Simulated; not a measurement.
CH5ClFNSn, SMILES [CH3][Sn]([NH2])([F])[Cl], energies of removing a hydrogen

Program: an electronic-structure code through its Python package.

Interactive session:
```pycon
>>> import dft as az
>>> def total_energy(molecule, charge=0, unpaired=0):
...     calc = molecule.calculation().basis(gaussian="def2-SVPD").functional("hf")
...     if charge:
...         calc = calc.charge(charge)
...     if unpaired:
...         calc = calc.spin("collinear", total=unpaired)
...     report = calc.run(threads=1, backend="cpu").report
...     if report["published_state_doubts"]:
...         print("  doubts:", report["published_state_doubts"])
...     return report["free_energy_ev"]
...
>>> def without(molecule, index):
...     rest = az.Crystal.molecule()
...     for i, site in enumerate(molecule.cartesian_sites):
...         if i != index:
...             rest = rest.atom(site.symbol, site.position_ang)
...     return rest
...
>>> geometry_ang = [
...     ("C", (-1.6047, -0.1836, -0.027)),
...     ("Sn", (0.407, 0.1047, -0.5608)),
...     ("N", (1.5585, -0.5947, 0.9606)),
...     ("F", (0.8682, -0.8772, -2.1871)),
...     ("Cl", (0.8629, 2.3847, -0.9275)),
...     ("H", (-1.8691, 0.4444, 0.8884)),
...     ("H", (-1.8396, -1.2125, 0.1302)),
...     ("H", (-2.2514, 0.2605, -0.8695)),
...     ("H", (1.3697, -0.0007, 1.8564)),
...     ("H", (2.5816, -0.3767, 0.7393)),
... ]
>>> geometry = az.Crystal.molecule()
>>> for symbol, xyz in geometry_ang:
...     geometry = geometry.atom(symbol, xyz)
...
>>> whole = total_energy(geometry, 0)

>>> hydrogen = total_energy(az.Crystal.molecule().atom("H", (0, 0, 0)), 0, 1)
>>> print(f"E(molecule) = {whole:.5f} eV, E(H) = {hydrogen:.5f} eV")
E(molecule) = -23600.65323 eV, E(H) = -13.58606 eV
>>> for index in [7, 9]:
...     radical = total_energy(without(geometry, index), 0, 1)
...     print(f"H{index}: homolysis {96.485332 * (radical + hydrogen - whole):.1f} kJ/mol")
...
H7: homolysis 366.7 kJ/mol
H9: homolysis 353.9 kJ/mol
```

Total energies depend on the basis set; only differences at equal settings carry meaning. The geometry is a force-field or estimated start, not a minimum of this method, and the basis set is short of its limit. All parts are taken at fixed geometry, without zero-point energy. def2 sets replace the cores of elements past krypton by effective core potentials. Hartree-Fock leaves correlation out, so bond, atomisation and ionisation energies come out well too low. The spin-orbit lowering of heavy atoms is left out. Run time: 27 s on 1 thread of Intel(R) Xeon(R) Platinum 8488C (Sapphire Rapids), on a shared host, peak memory 0.57 GiB.

(Lines on the test bed's own set-up are left out of the output.)
